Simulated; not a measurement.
**BH2I: interaction energy of a dimer with the counterpoise correction from a Python script**

A script is to give the interaction energy of a dimer with the counterpoise correction; the system is BH2I.

Computed with an electronic-structure code through its Python package. Level of theory: r2SCAN/def2-SVP.

## (1) The system

Bond lengths: B1–I2 2.141 Å, B1–H3 1.218 Å, B1–H4 1.232 Å. Angles: I2–B1–H3 124.4°, I2–B1–H4 117.9°, H3–B1–H4 117.6°.

The script holds or builds the structure itself.

## (2) Script

The input, dimer_bh2i.py:

```python
import dft as az

FIRST = [
    ("B", (-0.1952, 0.014, -0.1007)),
    ("I", (1.6623, -0.3548, 0.898)),
    ("H", (-1.2207, -0.6123, 0.0989)),
    ("H", (-0.2465, 0.9532, -0.8961)),
]
SECOND = [
    ("B", (-2.2886, 1.4169, 2.2361)),
    ("I", (-4.1141, 1.6967, 3.3192)),
    ("H", (-1.3525, 0.7424, 2.6267)),
    ("H", (-2.1941, 1.9319, 1.1211)),
]

def energy(atoms, ghosts=()):
    molecule = az.Crystal.molecule()
    for symbol, xyz in atoms:
        molecule = molecule.atom(symbol, xyz)
    calc = (
        molecule.calculation()
        .basis(gaussian="def2-SVP")
        .functional("r2SCAN")
    )
    deck = calc.input()
    if ghosts:
        deck = deck.set(az.key.basis.gaussian.ghost_atoms, [{"symbol": s, "position_ang": list(xyz)} for s, xyz in ghosts])
    return az.Session.from_dict(deck).plan().execute().report["free_energy_ev"]

both = energy(FIRST + SECOND)
alone = energy(FIRST) + energy(SECOND)
ghosted = energy(FIRST, SECOND) + energy(SECOND, FIRST)
print(f"dimer {both:.6f} eV")
print(f"interaction, uncorrected   {(both - alone):8.3f} eV")
print(f"interaction, counterpoise  {(both - ghosted):8.3f} eV")
print(f"basis-set superposition    {(alone - ghosted):8.3f} eV")
```

## (3) Launch

Started as:

```
$ python dimer_bh2i.py
```

**Question.** How large is the interaction at this pose, and how much of it is basis-set superposition?

The runs gave:

```
                        quantity      value
 interaction energy, uncorrected  -0.030 eV
interaction energy, counterpoise  -0.022 eV
                   runs compared          5
```

What this shows: The counterpoise correction takes away 27 % of the apparent binding. Uncorrected it is -0.030 eV, with the counterpoise correction -0.022 eV; the difference, 0.01 eV, is the superposition error. Notes:
- Total energies depend on the basis set; only differences at equal settings carry meaning.
- The dimer is a generated trial pose of unrelaxed monomers, not a minimum, so the figure is no binding energy, and the basis set is small.
- def2 sets replace the cores of elements past krypton by effective core potentials.
- This level lacks dispersion, so the attraction at long range is missing and the sign there can be wrong.

Run times: 6 timed runs behind this (inputs of 4 to 8 atoms) took 1.5 to 17 s of wall time each (median 3.8 s), on one thread of Arm Neoverse V2. The machines were shared, so the times are rough. The program was a development build.
